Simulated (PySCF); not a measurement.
# AlF3 (SMILES [F][Al]([F])[F]) at CCSD(T)/STO-3G

What is the energy change on altering one bond length of AlF3 at CCSD(T)/STO-3G? 

Program for the calculation: PySCF 2.14.0.

10 further runs of the same task are left out: 2 that didn't finish, 8 set aside as unsound or not needed.

### Step 1. The system as given

AlF3: 4 atoms, total charge 0, spin state singlet. SMILES: `[F][Al]([F])[F]`. Geometry: a GFN2-xTB relaxation, a rough one for these elements and not checked as a minimum.

Bond lengths: Al1–F2 1.631 Å, Al1–F3 1.631 Å, Al1–F4 1.631 Å. Angles: F2–Al1–F3 120.0°, F2–Al1–F4 120.0°, F3–Al1–F4 120.0°.

### Step 2. The energy at CCSD(T)/STO-3G

Contents of mol.xyz:

```xyz
4

Al    -0.000200    -0.000290    -0.001260
F      1.630840    -0.027090     0.013490
F     -0.791540     1.425990    -0.016640
F     -0.839100    -1.398610     0.004400
```

Contents of run.py:

```python
from pyscf import gto, scf, cc

system = gto.M(
    atom='mol.xyz',
    basis='sto-3g',
    charge=0,
    max_memory=1860,
    verbose=4,
)

mf = scf.RHF(system)
mf.conv_tol = 1e-10
mf.kernel()
if not mf.converged:
    mf = mf.newton().run(mf.mo_coeff, mf.mo_occ)

mycc = cc.CCSD(mf, frozen=8)
mycc.kernel()
e_t = mycc.ccsd_t()
energy = mycc.e_tot + e_t
print('E = %.10f Eh' % energy)
```

Run with:

```console
$ OMP_NUM_THREADS=1 python run.py
```

Log:

```text
PySCF version 2.14.0

[INPUT] num. atoms = 4
[INPUT] num. electrons = 40
[INPUT] charge = 0
[INPUT] spin (= nelec alpha-beta = 2S) = 0
[INPUT] symmetry False subgroup None
[INPUT] Mole.unit = angstrom
[INPUT] Symbol           X                Y                Z      unit          X                Y                Z       unit  Magmom
[INPUT]  1 Al    -0.000200000000  -0.000290000000  -0.001260000000 AA   -0.000377945225  -0.000548020576  -0.002381054917 Bohr   0.0
[INPUT]  2 F      1.630840000000  -0.027090000000   0.013490000000 AA    3.081840952986  -0.051192680714   0.025492405420 Bohr   0.0
[INPUT]  3 F     -0.791540000000   1.425990000000  -0.016640000000 AA   -1.495793816638   2.694730556369  -0.031445042713 Bohr   0.0
[INPUT]  4 F     -0.839100000000  -1.398610000000   0.004400000000 AA   -1.585669191123  -2.642989855078   0.008314794948 Bohr   0.0

nuclear repulsion = 159.395255410957
number of shells = 14
number of NR pGTOs = 72
number of NR cGTOs = 24
basis = sto-3g
ecp = {}

******** <class 'pyscf.scf.hf.RHF'> ********
method = RHF
initial guess = minao
damping factor = 0
level_shift factor = 0
DIIS = <class 'pyscf.scf.diis.CDIIS'>
diis_start_cycle = 1
diis_space = 8
diis_damp = 0
SCF conv_tol = 1e-10
SCF conv_tol_grad = None
SCF max_cycles = 50
direct_scf = True
direct_scf_tol = 1e-13
Set gradient conv threshold to 1e-05
Initial guess from minao.
init E= -532.781322799443
  HOMO = -0.689542576289469  LUMO = 0.00727473408712076  gap/eV = 18.96136
cycle= 1 E= -533.123220560487  delta_E= -0.342  |g|= 0.521  |ddm|= 2.48
  HOMO = -0.317178313605733  LUMO = 0.313963915552361  gap/eV = 17.17425
cycle= 2 E= -533.244344399288  delta_E= -0.121  |g|= 0.0952  |ddm|=    1
  HOMO = -0.377856628988843  LUMO = 0.365893345876628  gap/eV = 20.23847
cycle= 3 E= -533.24732146461  delta_E= -0.00298  |g|= 0.0187  |ddm|= 0.124
  HOMO = -0.378511882933849  LUMO = 0.368529686102412  gap/eV = 20.32804
cycle= 4 E= -533.247566115189  delta_E= -0.000245  |g|= 0.00353  |ddm|= 0.0472
  HOMO = -0.37788884974844  LUMO = 0.368488773111222  gap/eV = 20.30997
cycle= 5 E= -533.247577343039  delta_E= -1.12e-05  |g|= 0.000642  |ddm|= 0.0106
  HOMO = -0.377872526269283  LUMO = 0.368542463295251  gap/eV = 20.31099
cycle= 6 E= -533.247577704808  delta_E= -3.62e-07  |g|= 6.7e-05  |ddm|= 0.00201
  HOMO = -0.377858353704241  LUMO = 0.368534730196243  gap/eV = 20.31039
cycle= 7 E= -533.24757770802  delta_E= -3.21e-09  |g|= 9.35e-06  |ddm|= 0.000168
  HOMO = -0.377856646524656  LUMO = 0.368536069387024  gap/eV = 20.31038
cycle= 8 E= -533.247577708065  delta_E= -4.43e-11  |g|= 6.04e-07  |ddm|= 1.98e-05
  HOMO = -0.377856563649458  LUMO = 0.368535962548247  gap/eV = 20.31038
Extra cycle  E= -533.247577708064  delta_E= 5.68e-13  |g|= 1.8e-07  |ddm|= 1.26e-06
converged SCF energy = -533.247577708064

******** <class 'pyscf.cc.ccsd.CCSD'> ********
CC2 = 0
CCSD nocc = 12, nmo = 16
frozen orbitals 8
max_cycle = 50
direct = 0
conv_tol = 1e-07
conv_tol_normt = 1e-05
diis_space = 6
diis_start_cycle = 0
diis_start_energy_diff = 1e+09
Init t2, MP2 energy = -533.318224533059  E_corr(MP2) -0.0706468249948413
Init E_corr(CCSD) = -0.0706468249948523
cycle = 1  E_corr(CCSD) = -0.073967658238191  dE = -0.00332083324  norm(t1,t2) = 0.0622026
cycle = 2  E_corr(CCSD) = -0.0811832302648499  dE = -0.00721557203  norm(t1,t2) = 0.0200269
cycle = 3  E_corr(CCSD) = -0.0813569777186424  dE = -0.000173747454  norm(t1,t2) = 0.00989873
cycle = 4  E_corr(CCSD) = -0.0827070795735602  dE = -0.00135010185  norm(t1,t2) = 0.00369141
cycle = 5  E_corr(CCSD) = -0.0826840915531413  dE = 2.29880204e-05  norm(t1,t2) = 0.000509643
cycle = 6  E_corr(CCSD) = -0.0826746558392965  dE = 9.43571384e-06  norm(t1,t2) = 0.000204351
cycle = 7  E_corr(CCSD) = -0.0826759798336131  dE = -1.32399432e-06  norm(t1,t2) = 3.37453e-05
cycle = 8  E_corr(CCSD) = -0.0826757620698992  dE = 2.17763714e-07  norm(t1,t2) = 1.09266e-05
cycle = 9  E_corr(CCSD) = -0.0826756974810761  dE = 6.4588823e-08  norm(t1,t2) = 3.72847e-06
CCSD converged
E(CCSD) = -533.3302534055451  E_corr = -0.08267569748107612
CCSD(T) correction = -0.0074013961281833
E = -533.3376548017 Eh
```

It took 0.62 s on 1 thread of Arm Neoverse V2, shared host; peak memory 0.1 GiB.

### Step 3. The distorted shape, same level

Contents of calc.py:

```python
from pyscf import gto, cc

molecule = gto.M(
    atom='''
Al     1.267849     2.113396    -0.010938
F      4.350068     2.062751     0.016936
F     -0.227566     4.808675    -0.040002
F     -1.585669    -2.642990     0.008315
''',
    basis='sto-3g',
    unit='bohr',
    verbose=3,
    spin=0,
    max_memory=1860,
)

calc0 = molecule.RHF()
calc0.conv_tol = 1e-10
calc0.kernel()
if not calc0.converged:
    calc0 = calc0.newton().run(calc0.mo_coeff, calc0.mo_occ)

mycc = cc.CCSD(calc0, frozen=8)
mycc.kernel()
e_t = mycc.ccsd_t()
etot = mycc.e_tot + e_t
print('E(%s) = %.9f' % ('CCSD(T)', etot))
```

Run with:

```console
$ OMP_NUM_THREADS=1 python calc.py
```

Log:

```text
converged SCF energy = -532.932543482096
E(CCSD) = -533.1493775446917  E_corr = -0.2168340625959359
CCSD(T) correction = -0.0168197381373703
E(CCSD(T)) = -533.166197283
```

Run time: 0.76 s. Hardware: 1 thread of Arm Neoverse V2, shared host; peak memory 0.12 GiB.

### Step 4. Outcome

Level: CCSD(T)/STO-3G, 8 core orbitals frozen.

| quantity | value |
| --- | --- |
| first shape: total energy | -533.33765 Eh |
| first shape: dipole moment (Hartree–Fock density) | 0.01 D |
| first shape: HOMO energy (Hartree–Fock orbitals) | -10.28 eV |
| first shape: LUMO energy (Hartree–Fock orbitals) | 10.03 eV |
| first shape: HOMO–LUMO gap (Hartree–Fock orbitals) | 20.31 eV |
| first shape: correlation energy (8 core orbitals frozen) | -90.1 mEh |
| first shape: (T) correction | -7.40 mEh |
| first shape: T1 diagnostic | 0.015 |
| distorted shape: total energy | -533.16620 Eh |
| distorted shape: dipole moment (Hartree–Fock density) | 2.27 D |
| distorted shape: HOMO energy (Hartree–Fock orbitals) | -4.08 eV |
| distorted shape: LUMO energy (Hartree–Fock orbitals) | 3.74 eV |
| distorted shape: HOMO–LUMO gap (Hartree–Fock orbitals) | 7.82 eV |
| distorted shape: correlation energy (8 core orbitals frozen) | -233.7 mEh |
| distorted shape: (T) correction | -16.82 mEh |
| distorted shape: T1 diagnostic | 0.048 |
| energy change with the Al1–F4 bond stretched from 1.631 to 2.935 Å | 4.666 eV |

In words: With the Al1–F4 bond stretched from 1.631 to 2.935 Å the energy rises by 4.67 eV (450 kJ/mol). The first shape isn't relaxed at this level, so the change isn't measured from a minimum. The minimal basis adds a large error of its own. Mulliken charges (first shape) of the mean-field density run from -0.38 on F2 to +1.15 on Al1; they depend strongly on the basis. The triples (first shape) make up 8.2 % of the correlation energy. The T1 diagnostic (distorted shape) of 0.048 is above the customary mark for such species, so a single reference may not serve. The triples (distorted shape) make up 7.2 % of the correlation energy.
